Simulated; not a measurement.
# SnBrCl3: from a guess to a relaxed structure, part 2 of 3

Aim: relax a trial structure of SnBrCl3 and see where it ends.

DFT PBE, scalar-relativistic, plane waves, PAW. The steps go on from the part before.

**3. Coarse relaxation**

Input file input.yaml:

```yaml
crystal:
  lattice:
    - [3.3776112, -3.74180573, 0.0]
    - [3.3776112, 3.74180573, 0.0]
    - [0.0, 0.0, 4.75802644]
  atoms:
    - { symbol: Sn, position: [0.0, 0.0, 0.0] }
    - { symbol: Br, position: [0.5, 0.5, 0.5] }
    - { symbol: Cl, position: [0.0, 0.0, 0.5] }
    - { symbol: Cl, position: [0.0, 0.5, 0.0] }
    - { symbol: Cl, position: [0.5, 0.0, 0.0] }
basis:
  ecutwfc: 420
kpoints:
  mp_grid: { grid: [4, 4, 4] }
hamiltonian:
  xc: pbe
scf:
  occupations: { method: gaussian, width: 0.1 }
  lower_state_search: "off"
output:
  forces: true
  stress: true
  eigenvalues: true
relax:
  adjacent_minimum: "off"
  f_tol: 0.04
  max_steps: 70
  cell: { stress_tol: 0.4 }
```

On the command line:

```bash
$ dft run input.yaml --threads 1 --pin off --max-ram 2560MiB --backend cpu --events-out ev --progress --plain --runs-dir out
```

What it wrote:

```text
Warning: RAYON_NUM_THREADS=1 ignored (pool sized by the plan → 1); use --threads N
Engine: dft, x86_64-unknown-linux-gnu
Pseudopotentials: kind: paw
Pseudopotential: Sn, paw, valence charge 14, recommended cutoff 420 eV (normal), Sn.paw
Pseudopotential: Br, paw, valence charge 7, recommended cutoff 420 eV (normal), Br.paw
Pseudopotential: Cl, paw, valence charge 7, recommended cutoff 420 eV (normal), Cl.paw
Functional definition: PBE
  parameter kappa = 0.804
  parameter beta = 0.06672455060314922
  exchange = pbe_x(kappa = kappa, mu = beta*pi^2/3)
  correlation = pbe_c(beta = beta)
Crystal: 5 atoms, lattice volume = 120.267 Å³
Basis set: ecut = 420 eV, 2341 PW (Γ), exchange–correlation on 72×72×64 points (8 copies of the dense FFT grid, shifted against one another)
Bands: 26, of which v1, the nominal top of the filled ones, is band 21 counted from 1 (20 counted from 0)
Symmetry: 8 space group operations
Space group: Cmmm (ITA 65), of the structure as read, at distance tolerance 4.9e-5 Å
k-points: 21 of 64
Non-local potential: Sn, projectors of the file, l = 0: 2, l = 1: 2, l = 2: 2, l = 3: 2
Non-local potential: Br, projectors of the file, l = 0: 2, l = 1: 2, l = 2: 2
Non-local potential: Cl, projectors of the file, l = 0: 2, l = 1: 2, l = 2: 2
PAW form: soft (Blöchl's): semilocal exchange-correlation on the pseudo side does not see the compensation charge
PAW one-centre angular grid: Sn, 590 points (default); XC on 64 Gauss nodes
PAW one-centre angular grid: Br, 110 points (default); XC on 64 Gauss nodes
PAW one-centre angular grid: Cl, 110 points (default); XC on 64 Gauss nodes
Initial density: superposition of atomic densities (neutral atoms: chi_scale 0, normalization atom), corrected by the library's trained network
Initial wavefunctions: pseudopotential atomic-orbital guess
Functional: x = pbe(κ = 0.804, μ = 0.2195149727645171), c = pbe(β = 0.06672455060314922)
SCF iter   1: F=—  HF=-12047.249835 eV  |F-HF|=—  |Δ(HF+E_count)|=         —  Δρ=3.60e-3  dr2=4.24e-2  ethr=1.77e-3  ⟨swp⟩=7.1  Hψ=2919  notcnv=0
preconditioner: auto → LDOS  [metal: Δε(μ)=0.012 eV  Ē_g=11.067 eV  σ=0.100 eV  W_gap=0.07  n_scr=26 (ndim 8)  ℏωp=19.2 eV  f_vac=0.013  D(μ)=9.49/eV (n_scr^D=108)  β→1.0]
SCF iter   2: F=—  HF=-12047.246121 eV  |F-HF|=—  |Δ(HF+E_count)|=   3.71e-3  Δρ=2.94e-3  dr2=2.12e-2  ethr=1.01e-4  ⟨swp⟩=2.1  Hψ=1002  notcnv=0
SCF iter   3: F=—  HF=-12047.244370 eV  |F-HF|=—  |Δ(HF+E_count)|=   1.75e-3  Δρ=2.91e-3  dr2=1.73e-2  ethr=5.05e-5  ⟨swp⟩=2.2  Hψ=755  notcnv=0
SCF iter   4: F=—  HF=-12047.241715 eV  |F-HF|=—  |Δ(HF+E_count)|=   2.66e-3  Δρ=1.56e-3  dr2=5.65e-3  ethr=4.13e-5  ⟨swp⟩=1.0  Hψ=536  notcnv=0
SCF iter   5: F=—  HF=-12047.240679 eV  |F-HF|=—  |Δ(HF+E_count)|=   1.04e-3  Δρ=8.25e-4  dr2=1.66e-3  ethr=1.34e-5  ⟨swp⟩=1.6  Hψ=549  notcnv=0
SCF iter   6: F=—  HF=-12047.240341 eV  |F-HF|=—  |Δ(HF+E_count)|=   3.37e-4  Δρ=2.86e-4  dr2=1.67e-4  ethr=3.96e-6  ⟨swp⟩=2.0  Hψ=636  notcnv=0
SCF iter   7: F=—  HF=-12047.240314 eV  |F-HF|=—  |Δ(HF+E_count)|=   2.73e-5  Δρ=1.69e-4  dr2=6.00e-5  ethr=3.97e-7  ⟨swp⟩=2.3  Hψ=841  notcnv=0
SCF iter   8: F=—  HF=-12047.240313 eV  |F-HF|=—  |Δ(HF+E_count)|=   9.57e-7  Δρ=5.12e-5  dr2=4.45e-6  ethr=1.43e-7  ⟨swp⟩=2.2  Hψ=723  notcnv=0
SCF iter   9: F=—  HF=-12047.240312 eV  |F-HF|=—  |Δ(HF+E_count)|=   1.17e-6  Δρ=1.54e-5  dr2=2.86e-7  ethr=1.06e-8  ⟨swp⟩=2.1  Hψ=919  notcnv=0
SCF iter  10: F=-12047.240312 eV  HF=-12047.240312 eV  |F-HF|=9.06e-9  |Δ(HF+E_count)|=   6.26e-9  Δρ=2.25e-6  dr2=5.74e-9  ethr=2.38e-10  ⟨swp⟩=9.1  Hψ=2754  notcnv=0
SCF 1 converged in 10 iterations: F = -12047.240312 eV  dr2 = 5.74e-9
relax step   1: F+E_penalty+E_count = -12047.24031210 eV  Δ(F+E_penalty+E_count) = +0.000e0 eV  max|allowed force component| = 6.311e-30 eV/Å  Δτ_max = 0.0000 Å  P = +8.734 GPa  Ω = 120.267 Å³  (10 SCF iters, dr2 threshold 1.00e-7 eV, accepted)
Crystal: 5 atoms, lattice volume = 132.298 Å³
Basis set: ecut = 420 eV, 2587 PW (Γ), exchange–correlation on 72×72×64 points (8 copies of the dense FFT grid, shifted against one another)
Initial density: handed on by an earlier stage of this run
Initial wavefunctions: those handed on with the density
iter 1 solved again at ethr=6.92e-5 eV; its pass at ethr=3.10e-3 eV (dr2=2.91e-2 eV) is discarded
SCF iter   1: F=—  HF=-12047.743154 eV  |F-HF|=—  |Δ(HF+E_count)|=         —  Δρ=3.58e-3  dr2=2.82e-2  ethr=6.92e-5  ⟨swp⟩=2.0  Hψ=3472  notcnv=0
preconditioner: auto → LDOS  [metal: Δε(μ)=0.009 eV  Ē_g=10.570 eV  σ=0.100 eV  W_gap=0.05  n_scr=26 (ndim 8)  ℏωp=18.3 eV  f_vac=0.028  D(μ)=10.18/eV (n_scr^D=108)  β→1.0]
SCF iter   2: F=—  HF=-12047.739534 eV  |F-HF|=—  |Δ(HF+E_count)|=   3.62e-3  Δρ=2.78e-3  dr2=1.78e-2  ethr=6.72e-5  ⟨swp⟩=2.1  Hψ=1087  notcnv=0
SCF iter   3: F=—  HF=-12047.736789 eV  |F-HF|=—  |Δ(HF+E_count)|=   2.74e-3  Δρ=1.68e-3  dr2=7.89e-3  ethr=4.25e-5  ⟨swp⟩=2.0  Hψ=751  notcnv=0
SCF iter   4: F=—  HF=-12047.736249 eV  |F-HF|=—  |Δ(HF+E_count)|=   5.40e-4  Δρ=1.35e-3  dr2=5.07e-3  ethr=1.88e-5  ⟨swp⟩=1.0  Hψ=562  notcnv=0
SCF iter   5: F=—  HF=-12047.735645 eV  |F-HF|=—  |Δ(HF+E_count)|=   6.04e-4  Δρ=8.35e-4  dr2=2.69e-3  ethr=1.21e-5  ⟨swp⟩=1.0  Hψ=546  notcnv=0
SCF iter   6: F=—  HF=-12047.734971 eV  |F-HF|=—  |Δ(HF+E_count)|=   6.74e-4  Δρ=3.00e-4  dr2=2.72e-4  ethr=6.41e-6  ⟨swp⟩=1.9  Hψ=655  notcnv=0
SCF iter   7: F=—  HF=-12047.734964 eV  |F-HF|=—  |Δ(HF+E_count)|=   7.63e-6  Δρ=1.55e-4  dr2=3.35e-5  ethr=6.48e-7  ⟨swp⟩=1.9  Hψ=721  notcnv=0
SCF iter   8: F=—  HF=-12047.734969 eV  |F-HF|=—  |Δ(HF+E_count)|=   5.41e-6  Δρ=5.03e-5  dr2=4.51e-6  ethr=7.97e-8  ⟨swp⟩=2.2  Hψ=785  notcnv=0
SCF iter   9: F=—  HF=-12047.734971 eV  |F-HF|=—  |Δ(HF+E_count)|=   1.69e-6  Δρ=1.44e-5  dr2=5.46e-7  ethr=1.07e-8  ⟨swp⟩=2.0  Hψ=779  notcnv=0
SCF iter  10: F=-12047.734971 eV  HF=-12047.734971 eV  |F-HF|=4.56e-8  |Δ(HF+E_count)|=   2.51e-8  Δρ=4.55e-6  dr2=6.40e-8  ethr=1.19e-9  ⟨swp⟩=6.4  Hψ=2105  notcnv=0
SCF 2 converged in 10 iterations: F = -12047.734971 eV  dr2 = 6.40e-8
relax step   2: F+E_penalty+E_count = -12047.73497066 eV  Δ(F+E_penalty+E_count) = -4.947e-1 eV  max|allowed force component| = 1.830e-29 eV/Å  Δτ_max = 0.0000 Å  P = +3.068 GPa  Ω = 132.298 Å³  energy of the carried Pulay correction = -2.469e-3 eV  (10 SCF iters, dr2 threshold 5.00e-7 eV, accepted)
Crystal: 5 atoms, lattice volume = 139.819 Å³
Basis set: ecut = 420 eV, 2751 PW (Γ), exchange–correlation on 72×72×64 points (8 copies of the dense FFT grid, shifted against one another)
iter 1 solved again at ethr=3.80e-5 eV; its pass at ethr=3.10e-3 eV (dr2=1.60e-2 eV) is discarded
SCF iter   1: F=—  HF=-12047.851659 eV  |F-HF|=—  |Δ(HF+E_count)|=         —  Δρ=2.59e-3  dr2=1.47e-2  ethr=3.80e-5  ⟨swp⟩=2.3  Hψ=3373  notcnv=0
preconditioner: auto → LDOS  [metal: Δε(μ)=0.003 eV  Ē_g=10.354 eV  σ=0.100 eV  W_gap=0.02  n_scr=26 (ndim 8)  ℏωp=17.8 eV  f_vac=0.031  D(μ)=11.52/eV (n_scr^D=134)  β→1.0]
SCF iter   2: F=—  HF=-12047.851559 eV  |F-HF|=—  |Δ(HF+E_count)|=   9.99e-5  Δρ=3.45e-3  dr2=1.64e-2  ethr=3.51e-5  ⟨swp⟩=2.0  Hψ=1001  notcnv=0
SCF iter   3: F=—  HF=-12047.849014 eV  |F-HF|=—  |Δ(HF+E_count)|=   2.55e-3  Δρ=1.04e-3  dr2=4.38e-3  ethr=3.51e-5  ⟨swp⟩=1.0  Hψ=546  notcnv=0
SCF iter   4: F=—  HF=-12047.848677 eV  |F-HF|=—  |Δ(HF+E_count)|=   3.37e-4  Δρ=8.62e-4  dr2=2.59e-3  ethr=1.04e-5  ⟨swp⟩=1.0  Hψ=546  notcnv=0
SCF iter   5: F=—  HF=-12047.848342 eV  |F-HF|=—  |Δ(HF+E_count)|=   3.35e-4  Δρ=6.84e-4  dr2=1.41e-3  ethr=6.17e-6  ⟨swp⟩=1.0  Hψ=546  notcnv=0
SCF iter   6: F=—  HF=-12047.848105 eV  |F-HF|=—  |Δ(HF+E_count)|=   2.37e-4  Δρ=4.28e-4  dr2=5.09e-4  ethr=3.35e-6  ⟨swp⟩=1.9  Hψ=581  notcnv=0
SCF iter   7: F=—  HF=-12047.848021 eV  |F-HF|=—  |Δ(HF+E_count)|=   8.37e-5  Δρ=1.90e-4  dr2=1.15e-4  ethr=1.21e-6  ⟨swp⟩=1.7  Hψ=593  notcnv=0
SCF iter   8: F=—  HF=-12047.848006 eV  |F-HF|=—  |Δ(HF+E_count)|=   1.52e-5  Δρ=7.32e-5  dr2=1.26e-5  ethr=2.74e-7  ⟨swp⟩=2.3  Hψ=709  notcnv=0
SCF iter   9: F=—  HF=-12047.848004 eV  |F-HF|=—  |Δ(HF+E_count)|=   2.65e-6  Δρ=1.54e-5  dr2=5.85e-7  ethr=3.00e-8  ⟨swp⟩=2.7  Hψ=928  notcnv=0
SCF iter  10: F=-12047.848004 eV  HF=-12047.848004 eV  |F-HF|=1.57e-8  |Δ(HF+E_count)|=   2.96e-8  Δρ=5.19e-6  dr2=5.06e-8  ethr=1.19e-9  ⟨swp⟩=6.9  Hψ=2394  notcnv=0
SCF 3 converged in 10 iterations: F = -12047.848004 eV  dr2 = 5.06e-8
relax step   3: F+E_penalty+E_count = -12047.84800357 eV  Δ(F+E_penalty+E_count) = -1.130e-1 eV  max|allowed force component| = 3.175e-30 eV/Å  Δτ_max = 0.0000 Å  P = +0.821 GPa  Ω = 139.819 Å³  energy of the carried Pulay correction = -3.886e-3 eV  (10 SCF iters, dr2 threshold 5.00e-7 eV, accepted)
Crystal: 5 atoms, lattice volume = 142.966 Å³
Basis set: ecut = 420 eV, 2821 PW (Γ), exchange–correlation on 72×72×64 points (8 copies of the dense FFT grid, shifted against one another)
iter 1 solved again at ethr=1.24e-5 eV; its pass at ethr=3.10e-3 eV (dr2=5.23e-3 eV) is discarded
SCF iter   1: F=—  HF=-12047.868970 eV  |F-HF|=—  |Δ(HF+E_count)|=         —  Δρ=1.91e-3  dr2=4.95e-3  ethr=1.24e-5  ⟨swp⟩=1.5  Hψ=3358  notcnv=0
preconditioner: auto → LDOS  [metal: Δε(μ)=0.001 eV  Ē_g=10.380 eV  σ=0.100 eV  W_gap=0.01  n_scr=26 (ndim 8)  ℏωp=17.6 eV  f_vac=0.032  D(μ)=12.06/eV (n_scr^D=146)  β→1.0]
SCF iter   2: F=—  HF=-12047.870274 eV  |F-HF|=—  |Δ(HF+E_count)|=   1.30e-3  Δρ=3.39e-3  dr2=1.28e-2  ethr=1.18e-5  ⟨swp⟩=2.0  Hψ=993  notcnv=0  recentre
SCF iter   3: F=—  HF=-12047.868155 eV  |F-HF|=—  |Δ(HF+E_count)|=   2.12e-3  Δρ=5.21e-4  dr2=7.40e-4  ethr=1.18e-5  ⟨swp⟩=2.1  Hψ=808  notcnv=0
SCF iter   4: F=—  HF=-12047.868088 eV  |F-HF|=—  |Δ(HF+E_count)|=   6.71e-5  Δρ=3.22e-4  dr2=3.52e-4  ethr=1.76e-6  ⟨swp⟩=1.0  Hψ=546  notcnv=0
SCF iter   5: F=—  HF=-12047.868026 eV  |F-HF|=—  |Δ(HF+E_count)|=   6.22e-5  Δρ=2.96e-4  dr2=2.60e-4  ethr=8.37e-7  ⟨swp⟩=1.1  Hψ=549  notcnv=0
SCF iter   6: F=—  HF=-12047.867986 eV  |F-HF|=—  |Δ(HF+E_count)|=   3.97e-5  Δρ=1.61e-4  dr2=1.03e-4  ethr=6.19e-7  ⟨swp⟩=1.3  Hψ=553  notcnv=0
SCF iter   7: F=—  HF=-12047.867963 eV  |F-HF|=—  |Δ(HF+E_count)|=   2.25e-5  Δρ=7.48e-5  dr2=2.01e-5  ethr=2.46e-7  ⟨swp⟩=2.0  Hψ=664  notcnv=0
SCF iter   8: F=—  HF=-12047.867960 eV  |F-HF|=—  |Δ(HF+E_count)|=   3.04e-6  Δρ=3.17e-5  dr2=3.02e-6  ethr=4.79e-8  ⟨swp⟩=2.0  Hψ=668  notcnv=0
SCF iter   9: F=-12047.867960 eV  HF=-12047.867960 eV  |F-HF|=1.13e-7  |Δ(HF+E_count)|=   5.54e-7  Δρ=1.16e-5  dr2=1.82e-7  ethr=1.19e-9  ⟨swp⟩=4.5  Hψ=2448  notcnv=0
SCF 4 converged in 9 iterations: F = -12047.867960 eV  dr2 = 1.82e-7
relax step   4: F+E_penalty+E_count = -12047.86795974 eV  Δ(F+E_penalty+E_count) = -1.996e-2 eV  max|allowed force component| = 2.682e-30 eV/Å  Δτ_max = 0.0000 Å  P = +0.049 GPa  Ω = 142.966 Å³  energy of the carried Pulay correction = -4.448e-3 eV  (9 SCF iters, dr2 threshold 5.00e-7 eV, accepted)
Basis set: ecut = 420 eV, 2821 PW (Γ), exchange–correlation on 72×72×72 points (8 copies of the dense FFT grid, shifted against one another)
Initial wavefunctions: pseudopotential atomic-orbital guess (no wavefunctions were taken with the density)
iter 1 solved again at ethr=3.44e-7 eV; its pass at ethr=3.10e-3 eV (dr2=1.44e-4 eV) is discarded
SCF iter   1: F=—  HF=-12047.872559 eV  |F-HF|=—  |Δ(HF+E_count)|=         —  Δρ=1.65e-4  dr2=4.81e-6  ethr=3.44e-7  ⟨swp⟩=3.8  Hψ=4521  notcnv=0
preconditioner: auto → LDOS  [metal: Δε(μ)=0.006 eV  Ē_g=10.277 eV  σ=0.100 eV  W_gap=0.03  n_scr=26 (ndim 8)  ℏωp=17.6 eV  f_vac=0.033  D(μ)=11.92/eV (n_scr^D=146)  β→1.0]
SCF iter   2: F=—  HF=-12047.872751 eV  |F-HF|=—  |Δ(HF+E_count)|=   1.92e-4  Δρ=3.40e-5  dr2=1.04e-6  ethr=1.15e-8  ⟨swp⟩=2.0  Hψ=993  notcnv=0
SCF iter   3: F=—  HF=-12047.872747 eV  |F-HF|=—  |Δ(HF+E_count)|=   3.72e-6  Δρ=2.00e-5  dr2=5.20e-7  ethr=2.47e-9  ⟨swp⟩=2.0  Hψ=878  notcnv=0
SCF iter   4: F=—  HF=-12047.872747 eV  |F-HF|=—  |Δ(HF+E_count)|=   8.44e-8  Δρ=6.36e-6  dr2=5.25e-8  ethr=1.24e-9  ⟨swp⟩=2.0  Hψ=915  notcnv=0
SCF iter   5: F=—  HF=-12047.872747 eV  |F-HF|=—  |Δ(HF+E_count)|=   1.34e-8  Δρ=1.86e-6  dr2=1.10e-8  ethr=1.25e-10  ⟨swp⟩=2.0  Hψ=712  notcnv=0
SCF iter   6: F=—  HF=-12047.872747 eV  |F-HF|=—  |Δ(HF+E_count)|=  6.80e-10  Δρ=1.24e-6  dr2=6.69e-9  ethr=7.62e-12  ⟨swp⟩=6.6  Hψ=2224  notcnv=0
SCF iter   7: F=-12047.872747 eV  HF=-12047.872747 eV  |F-HF|=1.92e-9  |Δ(HF+E_count)|=   1.41e-9  Δρ=7.12e-7  dr2=2.14e-9  ethr=7.62e-12  ⟨swp⟩=3.1  Hψ=1888  notcnv=0
SCF 5 converged in 7 iterations: F = -12047.872747 eV  dr2 = 2.14e-9
relax step   5: F+E_penalty+E_count = -12047.87274733 eV  Δ(F+E_penalty+E_count) = -4.788e-3 eV  max|allowed force component| = 2.248e-30 eV/Å  Δτ_max = 0.0000 Å  P = +0.058 GPa  Ω = 142.966 Å³  stress off target by 3.55e-1 GPa  SCF on the basis re-selected at this cell (its energy is not comparable with the rows above)  (7 SCF iters)
basis re-selected at this cell: Δ(F+E_penalty+E_count) = -4.788e-3 eV, ΔP = +0.009 GPa vs the last step (what re-selecting the basis moved, of the pressure what is left beyond the Pulay correction that the steps carried, after the strain that the cell walked since its last selection, with what the two solves' SCF thresholds leave and, on support functions, any second-order correction that the steps lacked; it is no measure of the basis error at this ecutwfc). The dense FFT grid was sized anew with the basis: this SCF ran on 36×36×36 points, the steps before it on 36×36×32, so part of this shift can come from that change (see relax.cell in the input reference). This SCF's stress stands 3.55e-1 GPa from its target on what of the cell is left free (relax.cell.stress_tol is 4.00e-1 GPa) and its largest allowed force component is 2.25e-30 eV/Å (relax.f_tol is 4.00e-2 eV/Å): within both
SCF converged after 7 iterations
Free energy (F): -12047.872747 eV
Harris-Foulkes:  -12047.872747 eV  (|F-HF|=1.92e-9)
Internal energy: -12047.813135 eV  (E = F + TS)
E sigma→0 (E₀):  -12047.842941 eV
Entropy (-TS):   -0.059613 eV (-11.923 meV/atom)
Fermi energy:    2.722234 eV
--- Per-component energies (eV) ---
  E_band       = -269.854311
  E_kinetic    = 797.505273
  E_local      = -2419.793159  (includes V_loc(G=0)·N_el)
  E_nonlocal   = 123.820153
  E_hartree    = 1073.377077
  E_xc         = -963.555232
  E_vxc        = -559.211966  (∫ρ·V_xc dr)
  E_paw        = -8361.801088  (= ΣΔE_a)
  E_vpaw       = -358.929947  (= ΣTr[D̂ρ^β])
  E_aug_tail   = 0.000272  (compensation charges beyond the density's cutoff)
  E_ewald      = -2297.366431
  E_smearing   = -0.059613  (= −TS)
  E_closure    = 0.000000  (closes the sum)
  Σ components = -12047.872747   (vs F -12047.872747, Δ=0.00e0)
--- Forces (eV/Å), atoms counted from 1 ---
  atom   1  Sn     0.00000000     0.00000000     0.00000000
  atom   2  Br     0.00000000     0.00000000     0.00000000
  atom   3  Cl     0.00000000    -0.00000000     0.00000000
  atom   4  Cl     0.00000000     0.00000000     0.00000000
  atom   5  Cl     0.00000000     0.00000000     0.00000000
  max |Σ_I F_I| component: 4.54e-30 eV/Å
--- Stress (GPa, compression-positive) ---
        0.130492       0.000000      -0.000000
        0.000000      -0.311239       0.000000
       -0.000000       0.000000       0.354826
  P = ⅓ Tr σ = 0.0580 GPa (0.580 kbar)
--- Band table (eV; the first three rows and the last of 21) ---
  k-point 0: bands = ["-18.8726", "-18.8656", "-18.7783", "-18.7747", "-18.7715", "-12.3380", "-11.2757", "-11.2394", "-9.8577", "-2.2706", "-2.2550", "-2.1385", "-1.5594", "0.6633", "0.6773", "0.7015", "0.9324", "0.9989", "1.0563", "2.7410", "2.7687", "2.7972", "9.3560", "9.9188", "9.9429", "9.9960"]
  k-point 1: bands = ["-18.8655", "-18.8618", "-18.7786", "-18.7746", "-18.7718", "-12.2180", "-11.4448", "-11.2376", "-9.8693", "-3.2764", "-2.1856", "-2.0584", "-0.1884", "0.5699", "0.6641", "0.8528", "0.9393", "1.0633", "1.2394", "2.4453", "2.6286", "2.7038", "8.7058", "9.6434", "9.8835", "10.0775"]
  k-point 2: bands = ["-18.8655", "-18.8510", "-18.7790", "-18.7746", "-18.7722", "-11.9869", "-11.7266", "-11.2357", "-9.8792", "-3.7113", "-2.1104", "-1.9698", "0.3340", "0.4343", "0.5793", "0.8598", "0.8814", "1.0957", "2.0970", "2.5143", "2.5580", "2.6098", "6.6438", "9.4963", "9.7938", "10.4494"]
  k-point 20: bands = ["-18.8410", "-18.8361", "-18.7796", "-18.7758", "-18.7729", "-11.7017", "-11.6569", "-11.5927", "-9.8835", "-5.8817", "-0.3929", "-0.3795", "-0.3598", "0.1160", "0.1456", "1.5294", "1.5397", "1.5662", "2.8054", "2.8209", "2.8292", "5.2763", "5.3916", "5.3950", "5.5110", "10.9448"]
--- Relaxed structure (4 steps of the walk, 4 accepted, 1 SCFs on fresh bases) ---
  F+E_penalty+E_count = -12047.87274733 eV   max|allowed force component| = 2.248e-30 eV/Å   (the final SCF, on the basis selected at the relaxed cell)
  cell:  # Å, volume = 142.9662 Å³
    - [3.6292468185605182, -3.7820854510667905, -2.1871589383899333e-17]
    - [3.6292468185605182, 3.7820854510667905, 2.1871589383899333e-17]
    - [7.425825654278009e-34, 2.781159901997807e-17, 5.2078165529748075]
  atoms:
    - { symbol: Sn, position: [-1.8860009784346075e-34, -1.4782070369475932e-34, -7.418412301374843e-68] }
    - { symbol: Br, position: [0.5, 0.5, 0.49999999999999994] }
    - { symbol: Cl, position: [0.0, 0.0, 0.49999999999999994] }
    - { symbol: Cl, position: [2.7755575615628914e-17, 0.5, 0.0] }
    - { symbol: Cl, position: [0.5, 2.7755575615628914e-17, 0.0] }
```

Run time: 21 s. Hardware: 1 thread of Intel Xeon Platinum 8488C (Sapphire Rapids), shared host; peak memory 0.47 GiB.

The steps of the relaxation:

```csv
step,E - E(step 1) (eV/cell),largest force component (eV/Å),pressure (GPa),volume (Å³)
1,0.0000,0.0000,8.73,120.27
2,-0.4947,0.0000,3.07,132.30
3,-0.6077,0.0000,0.82,139.82
4,-0.6276,0.0000,0.05,142.97
5,-0.6324,0.0000,0.06,142.97
```

Step 1 is the start. Step 5 repeats the geometry before it on a plane-wave basis chosen anew for that cell, so its energy need not be comparable with the rows above.

Lengths and angles in the start's conventional setting:

|  | before | after | change |
| --- | --- | --- | --- |
| a (Å) | 6.755 | 7.258 | +7.5 % |
| b (Å) | 7.484 | 7.564 | +1.1 % |
| c (Å) | 4.758 | 5.208 | +9.5 % |
| volume (Å³/atom) | 24.05 | 28.59 | +18.9 % |
| shortest distance (Å) | 2.379 | 2.604 | +9.5 % |
| space group (0.01 Å) | Cmmm | Cmmm | same |

The run keeps the 8 symmetry operations of the start, so it could not have lowered the symmetry.

[end of part 2 of 3]
